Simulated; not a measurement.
**MnRh: a line through a two-coordinate scan**

Program: an electronic-structure code. Level of theory: DFT PBEsol, scalar-relativistic, plane waves, PAW. These are calculated values, not measurements.

## Step 1: Starting point

It takes space group Pm-3m (No. 221, cubic). The conventional cell has a = 2.987 Å, b = 2.987 Å, c = 2.987 Å, α = 90.00°, β = 90.00°, γ = 90.00°. Mn (site symmetry m-3m) has 8 Rh at 2.59 Å as nearest neighbours. Around Rh (site symmetry m-3m) lie 8 Mn at 2.59 Å.

Structure file:

```cif
data_structure
_symmetry_space_group_name_H-M 'Pm-3m'
_symmetry_Int_Tables_number 221
_cell_length_a 2.9875
_cell_length_b 2.9875
_cell_length_c 2.9875
_cell_angle_alpha 90.000
_cell_angle_beta 90.000
_cell_angle_gamma 90.000
_cell_volume 26.66
loop_
_atom_site_label
_atom_site_type_symbol
_atom_site_symmetry_multiplicity
_atom_site_Wyckoff_symbol
_atom_site_fract_x
_atom_site_fract_y
_atom_site_fract_z
_atom_site_occupancy
Mn1 Mn 1 a 0.00000 0.00000 0.00000 1
Rh1 Rh 1 b 0.50000 0.50000 0.50000 1
```

This cell was relaxed beforehand with the same method: volume 13.33 Å³/atom, gap on the mesh none (metal), site moments up to 3.4 μB.

## Step 2: What is varied

The energy is mapped over volume and a fixed ferromagnetic moment.

The axes are (1) volume per atom: 9 values from 10.00 to 16.66 Å³; (2) total spin moment of the cell, held fixed: 11 values from 0.00 to 4.50 μB.

Nothing else is relaxed (shape and fractional coordinates fixed). Points are written as (first, second).

## Step 3: Grid point (10.00 Å³, 0.90 μB)

input.yaml reads:

```yaml
crystal:
  lattice:
    - [2.714327133, 0.0, 0.0]
    - [0.0, 2.714327133, 0.0]
    - [0.0, 0.0, 2.714327133]
  atoms:
    - { symbol: Mn, position: [0.0, 0.0, 0.0], spin: 0.7 }
    - { symbol: Rh, position: [0.5, 0.5, 0.5], spin: 0.2 }
basis:
  ecutwfc: 520.0
kpoints:
  mp_grid: { grid: [16, 16, 16] }
hamiltonian:
  xc: pbesol
scf:
  occupations: { method: gaussian, width: 0.15 }
  lower_state_search: "off"
output:
  forces: true
  stress: true
  eigenvalues: true
  populations: true
magnetization:
  spin_polarized: true
  initial_magnetization: 0.9
  spin_locking: { lock_magnetization: hard }
```

Run with:

```sh
> dft run input.yaml --threads 2 --pin off --max-ram 4096MiB --backend cpu --events-out ev --progress --plain --runs-dir out
```

What time and memory should one allow on 2 threads of Arm Neoverse V2, shared host?

About 7.3 s, with a peak of 0.43 GiB.
